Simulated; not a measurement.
# TiFe: the cost of one run

Program: an electronic-structure code. Level of theory: DFT PBEsol, scalar-relativistic, plane waves, PAW. These are calculated values, not measurements.

1 further run of the same task is left out (set aside as unsound or not needed). Runs told in other sessions of the task aren't counted.

**1. The system as given**

Symmetry: Pm-3m, No. 221, cubic system. Conventional cell: a = 2.971 Å, b = 2.971 Å, c = 2.971 Å, α = 90.00°, β = 90.00°, γ = 90.00°. Ti (site symmetry m-3m) is surrounded by 8 Ni at 2.57 Å. Around Ni (site symmetry m-3m) lie 8 Ti at 2.57 Å.

Coordinates:

```cif
data_structure
_symmetry_space_group_name_H-M 'Pm-3m'
_symmetry_Int_Tables_number 221
_cell_length_a 2.9709
_cell_length_b 2.9709
_cell_length_c 2.9709
_cell_angle_alpha 90.000
_cell_angle_beta 90.000
_cell_angle_gamma 90.000
_cell_volume 26.22
loop_
_atom_site_label
_atom_site_type_symbol
_atom_site_symmetry_multiplicity
_atom_site_Wyckoff_symbol
_atom_site_fract_x
_atom_site_fract_y
_atom_site_fract_z
_atom_site_occupancy
Ti1 Ti 1 b 0.50000 0.50000 0.50000 1
Ni1 Ni 1 a 0.00000 0.00000 0.00000 1
```

This cell was relaxed beforehand with the same method: volume 13.11 Å³/atom, gap on the mesh none (metal).

**2. Swap Ni → Fe**

The start of TiFe: fractional positions of relaxed TiNi, cell scaled by 1.019, a guess from tabulated radii. Atoms that may carry a moment start with parallel spins.

**3. Probe: one point at the start (TiFe)**

Contents of input.yaml:

```yaml
crystal:
  lattice:
    - [3.0276628065, 0.0, 0.0]
    - [0.0, 3.0276628065, 0.0]
    - [0.0, 0.0, 3.0276628065]
  atoms:
    - { symbol: Ti, position: [0.5, 0.5, 0.5] }
    - { symbol: Fe, position: [0.0, 0.0, 0.0], spin: 4.0 }
basis:
  ecutwfc: 420
kpoints:
  mp_grid: { grid: [6, 6, 6] }
hamiltonian:
  xc: pbesol
scf:
  occupations: { method: gaussian, width: 0.1 }
  lower_state_search: "off"
output:
  forces: true
  stress: true
  eigenvalues: true
  populations: true
magnetization:
  spin_polarized: true
```

The run is started by

```bash
$ dft run input.yaml --threads 1 --pin off --max-ram 2560MiB --backend cpu --events-out ev --progress --plain --runs-dir out
```

What time and memory should one allow on 1 thread of Intel Xeon Platinum 8488C (Sapphire Rapids), shared host?

About 2.4 s, with a peak of 0.36 GiB.
